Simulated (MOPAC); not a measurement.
# GaNH3 (SMILES [NH2][GaH]) at PM7

Aim: the vertical ionisation energy of GaNH3 at PM7, from 2 runs. 

Program for the calculation: MOPAC 23.2.5.

11 further runs of the same task are left out: 11 set aside as unsound or not needed.

**1. Starting point**

GaNH3: 5 atoms, total charge 0, spin state doublet. SMILES: `[NH2][GaH]`. Geometry: optimised at PM7. This is one conformer, not always the lowest.

Bond lengths: N1–Ga2 1.829 Å, N1–H3 0.989 Å, N1–H4 0.987 Å, Ga2–H5 1.516 Å. Angles: N1–Ga2–H5 125.4°, Ga2–N1–H3 124.7°, Ga2–N1–H4 123.4°, H3–N1–H4 111.9°.

**2. The harmonic vibrations at PM7**

The input, job.mop:

```
THERMO(298,398,100) UHF DOUBLET FORCE PM7 AUX(PRECISION=6) THREADS=1
GaH3N charge 0
[NH2][GaH]
N -0.218665 1 -0.706108 1 0.072637 1
Ga 0.790657 1 0.783741 1 0.398750 1
H -0.942464 1 -0.759156 1 -0.598643 1
H -0.100399 1 -1.558809 1 0.555967 1
H 0.648397 1 2.113589 1 -0.314681 1
```

Command:

```
$ mopac job.mop
```

job.out:

```text
MOPAC v23.2.5
PM7 CALCULATION RESULTS
[...]
           Empirical Formula: H3 N Ga  =     5 atoms
      MOLECULAR POINT GROUP   :   Cs
[...]
 DIPOLE           X         Y         Z       TOTAL
 POINT-CHG.     1.872     0.221     0.002     1.885
 HYBRID        -1.779     0.696     0.000     1.910
 SUM            0.093     0.918     0.002     0.922
          GRADIENT NORM =   0.00389
[...]
          ZERO POINT ENERGY      17.671 KCAL/MOL
[...]
 FREQUENCY            92.38         Ga2 -- H 5         +39.6% (113.1%)      0.0%
[...]
 FREQUENCY           413.46         N 1 -- H 4         +87.0% ( 75.0%)      0.0%
[...]
 FREQUENCY          1634.70         N 1 -- H 4         +49.4% ( 60.1%)      2.9%
[...]
 FREQUENCY          2471.36         Ga2 -- H 5        +100.0% (100.0%)    100.0%
[...]
 FREQUENCY          2819.64         N 1 -- H 3         +67.6% ( 84.2%)     98.8%
[...]
 FREQUENCY          2871.94         N 1 -- H 4         +69.4% ( 81.8%)     99.4%
[...]
   TEMP. (K)   PARTITION FUNCTION   H.O.F.    ENTHALPY  HEAT CAPACITY ENTROPY
                                   KCAL/MOL   CAL/MOLE    CAL/K/MOL  CAL/K/MOL
 298.00  VIB.     0.3733D+01                   911.2331     6.0866     5.6754
         ROT.     0.6470D+04                   888.2803     2.9808    20.4185
         INT.     0.2415D+05                  1799.5134     9.0674    26.0939
         TRA.     0.7813D+27                  1480.4672     4.9680    39.2926
         TOT.                       38.999    3279.9806    14.0354    65.3865
 298.00  VIB.     0.3733D+01                   911.2331     6.0866     5.6754
         ROT.     0.6470D+04                   888.2803     2.9808    20.4185
[...]
           FORCE CONSTANT IN CARTESIAN COORDINATES (Millidynes/A)
    ATOM   CHEMICAL       X               Y               Z
   NUMBER   SYMBOL  FORCE CONSTANT  FORCE CONSTANT  FORCE CONSTANT
      1       N        6.995700        6.307918        0.098463
      2      Ga        5.172217        2.765894        0.040084
      3       H        2.030773        3.389577        0.004805
      4       H        2.009078        3.495840        0.070399
      5       H        1.351826        2.363777        0.028974
[...]
 * JOB ENDED NORMALLY *
[...]
```

Run time: 0.1 s. Hardware: 1 thread of Arm Neoverse N1, shared host.

**3. The singlet cation: a single-point energy at PM7**

The input, mol.mop:

```
PM7 1SCF DISP CHARGE=1 THREADS=1 AUX(PRECISION=6)
energy of GaH3N

N     -0.218665 1    -0.706108 1     0.072637 1
Ga     0.790657 1     0.783741 1     0.398750 1
H     -0.942464 1    -0.759156 1    -0.598643 1
H     -0.100399 1    -1.558809 1     0.555967 1
H      0.648397 1     2.113589 1    -0.314681 1
```

Command:

```
$ mopac mol.mop
```

mol.out:

```text
MOPAC v23.2.5
PM7 CALCULATION RESULTS
[...]
           Empirical Formula: H3 N Ga  =     5 atoms
      MOLECULAR POINT GROUP   :   Cs
[...]
     SCF FIELD WAS ACHIEVED
[...]
                              SUM =        199.94268 KCAL/MOL = FINAL HEAT OF FORMATION
          TOTAL ENERGY            =       -278.01296 EV
          ELECTRONIC ENERGY       =       -582.62092 EV
          CORE-CORE REPULSION     =        304.60795 EV
          COSMO AREA              =         79.99 SQUARE ANGSTROMS
          COSMO VOLUME            =         62.00 CUBIC ANGSTROMS
          IONIZATION POTENTIAL    =         15.361692 EV
          HOMO LUMO ENERGIES (EV) =        -15.362 -6.671
          NO. OF FILLED LEVELS    =          5
          MOLECULAR WEIGHT        =         86.7654         POINT GROUP:  Cs
[...]
                             CARTESIAN COORDINATES
   1    N       -0.218665000    -0.706108000     0.072637000
   2   Ga        0.790657000     0.783741000     0.398750000
   3    H       -0.942464000    -0.759156000    -0.598643000
   4    H       -0.100399000    -1.558809000     0.555967000
   5    H        0.648397000     2.113589000    -0.314681000
           Empirical Formula: H3 N Ga  =     5 atoms
      MOLECULAR POINT GROUP   :   Cs
[...]
              NET ATOMIC CHARGES AND DIPOLE CONTRIBUTIONS
  ATOM NO.   TYPE          CHARGE      No. of ELECS.   s-Pop       p-Pop
    1          N          -0.793347        5.7933     1.55561     4.23773
    2         Ga           0.893511        2.1065     1.22858     0.87791
    3          H           0.335475        0.6645     0.66452
    4          H           0.306119        0.6939     0.69388
    5          H           0.258241        0.7418     0.74176
 DIPOLE           X         Y         Z       TOTAL
 POINT-CHG.     0.504     2.694    -0.679     2.824
 HYBRID         0.167    -1.779     0.933     2.016
 SUM            0.671     0.915     0.254     1.162
[...]
 * JOB ENDED NORMALLY *
[...]
```

It took 0.04 s on 1 thread of Arm Neoverse N1, shared host.

**4. What came out**

At PM7:

```
                                          quantity           value
                     run 2, PM7: heat of formation   39.0 kcal/mol
            run 2, PM7: lowest harmonic wavenumber         92 cm⁻¹
           run 2, PM7: highest harmonic wavenumber       2872 cm⁻¹
                     run 2, PM7: zero-point energy     73.9 kJ/mol
                      singlet cation: total energy    -10.21679 Eh
                       singlet cation: HOMO energy       -15.36 eV
                       singlet cation: LUMO energy        -6.67 eV
                     singlet cation: HOMO–LUMO gap         8.69 eV
                 singlet cation: dispersion energy    -0.16 kJ/mol
                 singlet cation: heat of formation  199.9 kcal/mol
vertical ionisation energy (to the singlet cation)        6.979 eV
```

What this shows: Removing an electron at fixed nuclei costs 6.98 eV (161 kcal/mol). Only the singlet of the ionised species was computed; a triplet could lie lower. All 9 modes (run 2, PM7) are real, so the shape is a minimum at this level.
